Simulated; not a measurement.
**C12H30NO3SiTa (SMILES CC(C)[O][Ta](=[N][Si](C)(C)C)([O]C(C)C)[O]C(C)C): levels of theory compared**

Aim: a comparison of 3 runs (HF/def2-SVP, HF/ANO-R1, PBE0/def2-SVP) of C12H30NO3SiTa. 

The calculation is run with an electronic-structure code.

**1. The system as given**

The species is C12H30NO3SiTa (48 atoms), meant as a singlet with charge 0. SMILES: `CC(C)[O][Ta](=[N][Si](C)(C)C)([O]C(C)C)[O]C(C)C`. Geometry: a GFN2-xTB relaxation, a rough one for these elements and not checked as a minimum. This is one conformer, not always the lowest.

Some bond lengths: Ta1–N2 1.828 Å, N2–Si3 1.711 Å, Si3–C4 1.920 Å, Si3–C5 1.916 Å, Si3–C6 1.924 Å, Ta1–O16 1.893 Å, O16–C17 1.392 Å, C17–C18 1.534 Å, C17–C19 1.534 Å, Ta1–O27 1.894 Å, O27–C28 1.399 Å, C28–C29 1.533 Å, C28–C30 1.532 Å, Ta1–O38 1.893 Å, O38–C39 1.397 Å, C39–C40 1.532 Å. Some angles: Ta1–N2–Si3 179.1°, N2–Ta1–O16 107.4°, N2–Ta1–O27 108.5°, N2–Ta1–O38 109.4°, O16–Ta1–O27 112.1°, O16–Ta1–O38 111.7°, O27–Ta1–O38 107.6°, N2–Si3–C4 110.8°, N2–Si3–C5 111.0°, N2–Si3–C6 110.9°.

**2. Energy and forces at HF/def2-SVP (core potential) (run 1)**

run.yaml reads:

```yaml
crystal:
  periodic: [false, false, false]
  atoms:
    - {symbol: Ta, position_ang: [0.821200, -0.407590, -0.334240]}
    - {symbol: "N", position_ang: [-0.880990, 0.258430, -0.329160]}
    - {symbol: Si, position_ang: [-2.482840, 0.859580, -0.339290]}
    - {symbol: C, position_ang: [-2.492650, 2.777420, -0.250640]}
    - {symbol: C, position_ang: [-3.411360, 0.317030, -1.925430]}
    - {symbol: C, position_ang: [-3.470970, 0.209020, 1.177460]}
    - {symbol: H, position_ang: [-2.100480, 3.136340, 0.695780]}
    - {symbol: H, position_ang: [-3.499120, 3.169330, -0.358230]}
    - {symbol: H, position_ang: [-1.885990, 3.203610, -1.043140]}
    - {symbol: H, position_ang: [-4.389930, 0.781630, -1.993370]}
    - {symbol: H, position_ang: [-3.553760, -0.758590, -1.952370]}
    - {symbol: H, position_ang: [-2.847530, 0.593490, -2.809980]}
    - {symbol: H, position_ang: [-2.959370, 0.423870, 2.110730]}
    - {symbol: H, position_ang: [-3.620480, -0.864630, 1.123450]}
    - {symbol: H, position_ang: [-4.451220, 0.672600, 1.227410]}
    - {symbol: O, position_ang: [1.484570, -0.251380, -2.099800]}
    - {symbol: C, position_ang: [2.820260, -0.366310, -2.475840]}
    - {symbol: C, position_ang: [3.540970, 0.966950, -2.240380]}
    - {symbol: C, position_ang: [3.502290, -1.492400, -1.688300]}
    - {symbol: H, position_ang: [2.853300, -0.608510, -3.553600]}
    - {symbol: H, position_ang: [3.492520, 1.217690, -1.179640]}
    - {symbol: H, position_ang: [4.582010, 0.901830, -2.548630]}
    - {symbol: H, position_ang: [3.048580, 1.754870, -2.806820]}
    - {symbol: H, position_ang: [2.918950, -2.408970, -1.782600]}
    - {symbol: H, position_ang: [3.565850, -1.220190, -0.632860]}
    - {symbol: H, position_ang: [4.506850, -1.673880, -2.065820]}
    - {symbol: O, position_ang: [1.856950, 0.579630, 0.907000]}
    - {symbol: C, position_ang: [1.700540, 1.679400, 1.757100]}
    - {symbol: C, position_ang: [1.404420, 2.937350, 0.932900]}
    - {symbol: C, position_ang: [0.567190, 1.412210, 2.752620]}
    - {symbol: H, position_ang: [2.648420, 1.816040, 2.309040]}
    - {symbol: H, position_ang: [0.505060, 2.758150, 0.343650]}
    - {symbol: H, position_ang: [1.254950, 3.792950, 1.586440]}
    - {symbol: H, position_ang: [2.232030, 3.150270, 0.258860]}
    - {symbol: H, position_ang: [0.787510, 0.517810, 3.332210]}
    - {symbol: H, position_ang: [-0.352490, 1.251100, 2.190260]}
    - {symbol: H, position_ang: [0.447830, 2.254250, 3.429630]}
    - {symbol: O, position_ang: [0.794960, -2.208550, 0.247660]}
    - {symbol: C, position_ang: [-0.141950, -3.146950, 0.686170]}
    - {symbol: C, position_ang: [-0.796660, -2.657380, 1.982110]}
    - {symbol: C, position_ang: [-1.199600, -3.374760, -0.399340]}
    - {symbol: H, position_ang: [0.393610, -4.094050, 0.881030]}
    - {symbol: H, position_ang: [-1.282840, -1.703010, 1.781060]}
    - {symbol: H, position_ang: [-1.526660, -3.379570, 2.338630]}
    - {symbol: H, position_ang: [-0.037230, -2.513080, 2.748250]}
    - {symbol: H, position_ang: [-0.724520, -3.730820, -1.311660]}
    - {symbol: H, position_ang: [-1.690610, -2.423910, -0.607230]}
    - {symbol: H, position_ang: [-1.931590, -4.108370, -0.071060]}
basis:
  gaussian: {orbitals: def2-SVP}
accuracy: high
hamiltonian: {xc: hf}
output: {forces: true, orbitals: {seedname: orbitals}}
```

The run is started by

```bash
$ dft run run.yaml --threads 8 --pin off --max-ram 17400MiB --events-out events.jsonl --progress --plain --runs-dir runs
```

Standard output:

```text
Warning: RAYON_NUM_THREADS=8 ignored (pool sized by the plan → 8); use --threads N
[... 12 lines left out ...]
Total energy: -29819.39845392 eV, -1095.8426808674 hartree
[... 48 lines left out ...]
Dipole moment:     0.539977    -0.157099     0.157065 e Å
```

It took 91 s on 8 threads of Intel Xeon Platinum 8259CL at 2.50GHz (Skylake/Cascade Lake), shared host; peak memory 9.4 GiB.

**3. Energy and gradient at HF/ANO-R1 (run 2)**

run.yaml: that of step 2 with these lines changed.

```diff
@@ -4,3 +4,3 @@
     - {symbol: Ta, position_ang: [0.821200, -0.407590, -0.334240]}
-    - {symbol: "N", position_ang: [-0.880990, 0.258430, -0.329160]}
+    - {symbol: N, position_ang: [-0.880990, 0.258430, -0.329160]}
     - {symbol: Si, position_ang: [-2.482840, 0.859580, -0.339290]}
@@ -52,5 +52,10 @@
 basis:
-  gaussian: {orbitals: def2-SVP}
-accuracy: high
-hamiltonian: {xc: hf}
-output: {forces: true, orbitals: {seedname: orbitals}}
+  gaussian:
+    orbitals: ANO-R1.json
+output:
+  forces: true
+  orbitals: {seedname: orbitals}
+hamiltonian:
+  xc: hf
+  pseudopotentials:
+    relativity: none
```

The basis set ANO-R1 is read from a file made from the Basis Set Exchange's data (not shown).

The run is started by

```bash
$ dft run run.yaml --threads 8 --pin off --max-ram 17400MiB --events-out events.jsonl --progress --plain --runs-dir runs
```

Standard output:

```text
Warning: RAYON_NUM_THREADS=8 ignored (pool sized by the plan → 8); use --threads N
[... 22 lines left out ...]
WARN: the results are in doubt because the basis set is contracted for relativity, which is off
Total energy: -388859.46128976 eV, -14290.3216239891 hartree
[... 48 lines left out ...]
Dipole moment:     0.286507    -0.110109     0.194587 e Å
In doubt: the basis set is contracted for relativity, which is off
```

Run time: 11 min. Hardware: 8 threads of Intel Xeon Platinum 8259CL at 2.50GHz (Skylake/Cascade Lake), shared host; peak memory 6.8 GiB.

**4. Energy and forces at PBE0/def2-SVP (core potential) (run 3)**

job.yaml reads:

```yaml
basis:
  gaussian: {orbitals: def2-SVP}
crystal:
  periodic: [false, false, false]
  atoms:
    - {symbol: Ta, position_ang: [0.821200, -0.407590, -0.334240]}
    - {symbol: N, position_ang: [-0.880990, 0.258430, -0.329160]}
    - {symbol: Si, position_ang: [-2.482840, 0.859580, -0.339290]}
    - {symbol: C, position_ang: [-2.492650, 2.777420, -0.250640]}
    - {symbol: C, position_ang: [-3.411360, 0.317030, -1.925430]}
    - {symbol: C, position_ang: [-3.470970, 0.209020, 1.177460]}
    - {symbol: H, position_ang: [-2.100480, 3.136340, 0.695780]}
    - {symbol: H, position_ang: [-3.499120, 3.169330, -0.358230]}
    - {symbol: H, position_ang: [-1.885990, 3.203610, -1.043140]}
    - {symbol: H, position_ang: [-4.389930, 0.781630, -1.993370]}
    - {symbol: H, position_ang: [-3.553760, -0.758590, -1.952370]}
    - {symbol: H, position_ang: [-2.847530, 0.593490, -2.809980]}
    - {symbol: H, position_ang: [-2.959370, 0.423870, 2.110730]}
    - {symbol: H, position_ang: [-3.620480, -0.864630, 1.123450]}
    - {symbol: H, position_ang: [-4.451220, 0.672600, 1.227410]}
    - {symbol: O, position_ang: [1.484570, -0.251380, -2.099800]}
    - {symbol: C, position_ang: [2.820260, -0.366310, -2.475840]}
    - {symbol: C, position_ang: [3.540970, 0.966950, -2.240380]}
    - {symbol: C, position_ang: [3.502290, -1.492400, -1.688300]}
    - {symbol: H, position_ang: [2.853300, -0.608510, -3.553600]}
    - {symbol: H, position_ang: [3.492520, 1.217690, -1.179640]}
    - {symbol: H, position_ang: [4.582010, 0.901830, -2.548630]}
    - {symbol: H, position_ang: [3.048580, 1.754870, -2.806820]}
    - {symbol: H, position_ang: [2.918950, -2.408970, -1.782600]}
    - {symbol: H, position_ang: [3.565850, -1.220190, -0.632860]}
    - {symbol: H, position_ang: [4.506850, -1.673880, -2.065820]}
    - {symbol: O, position_ang: [1.856950, 0.579630, 0.907000]}
    - {symbol: C, position_ang: [1.700540, 1.679400, 1.757100]}
    - {symbol: C, position_ang: [1.404420, 2.937350, 0.932900]}
    - {symbol: C, position_ang: [0.567190, 1.412210, 2.752620]}
    - {symbol: H, position_ang: [2.648420, 1.816040, 2.309040]}
    - {symbol: H, position_ang: [0.505060, 2.758150, 0.343650]}
    - {symbol: H, position_ang: [1.254950, 3.792950, 1.586440]}
    - {symbol: H, position_ang: [2.232030, 3.150270, 0.258860]}
    - {symbol: H, position_ang: [0.787510, 0.517810, 3.332210]}
    - {symbol: H, position_ang: [-0.352490, 1.251100, 2.190260]}
    - {symbol: H, position_ang: [0.447830, 2.254250, 3.429630]}
    - {symbol: O, position_ang: [0.794960, -2.208550, 0.247660]}
    - {symbol: C, position_ang: [-0.141950, -3.146950, 0.686170]}
    - {symbol: C, position_ang: [-0.796660, -2.657380, 1.982110]}
    - {symbol: C, position_ang: [-1.199600, -3.374760, -0.399340]}
    - {symbol: H, position_ang: [0.393610, -4.094050, 0.881030]}
    - {symbol: H, position_ang: [-1.282840, -1.703010, 1.781060]}
    - {symbol: H, position_ang: [-1.526660, -3.379570, 2.338630]}
    - {symbol: H, position_ang: [-0.037230, -2.513080, 2.748250]}
    - {symbol: H, position_ang: [-0.724520, -3.730820, -1.311660]}
    - {symbol: H, position_ang: [-1.690610, -2.423910, -0.607230]}
    - {symbol: H, position_ang: [-1.931590, -4.108370, -0.071060]}
hamiltonian: {xc: pbe0}
accuracy: high
output: {forces: true, orbitals: {seedname: orbitals}}
```

The run is started by

```bash
$ dft run job.yaml --threads 8 --pin off --max-ram 17400MiB --events-out events.jsonl --progress --plain --runs-dir runs
```

Standard output:

```text
Warning: RAYON_NUM_THREADS=8 ignored (pool sized by the plan → 8); use --threads N
[... 16 lines left out ...]
Total energy: -29956.49808429 eV, -1100.8809993540 hartree
[... 48 lines left out ...]
Dipole moment:     0.409954    -0.110378     0.157848 e Å
```

It took 95 s on 8 threads of Intel Xeon Platinum 8259CL at 2.50GHz (Skylake/Cascade Lake), shared host; peak memory 9.6 GiB.

**5. The series**

| run | level | core potential | accuracy | energy (Eh) | dipole moment (D) | HOMO energy (eV) | LUMO energy (eV) | wall time |
| --- | --- | --- | --- | --- | --- | --- | --- | --- |
| 1 | HF/def2-SVP (core potential) | def2-SVP | high | -1095.842681 | 2.80 | -9.69 | 3.54 | 91 s |
| 2 | HF/ANO-R1 | none | medium | -14290.321624 | 1.75 | -7.54 | 1.62 | 11 min |
| 3 | PBE0/def2-SVP (core potential) | def2-SVP | high | -1100.880999 | 2.18 | -6.69 | 0.01 | 95 s |

**6. Results**

```
                       quantity           value
            run 3: total energy  -1100.88100 Eh
           run 3: dipole moment          2.18 D
             run 3: HOMO energy        -6.69 eV
             run 3: LUMO energy         0.01 eV
           run 3: HOMO–LUMO gap         6.70 eV
run 3: largest force on an atom      2.221 eV/Å
```

What this shows: The dipole moment runs from 1.75 D (HF/ANO-R1) to 2.80 D (HF/def2-SVP). The two ends differ in basis and treatment of relativity. The HOMO–LUMO gap runs from 6.70 eV (PBE0/def2-SVP) to 13.22 eV (HF/def2-SVP). Exact exchange widens orbital gaps. Some runs of one species differ in core potentials or relativity; totals across that change don't compare. In run 2 relativity is left out where basis or elements ask for it. All runs together took 14 min, the longest 11 min.
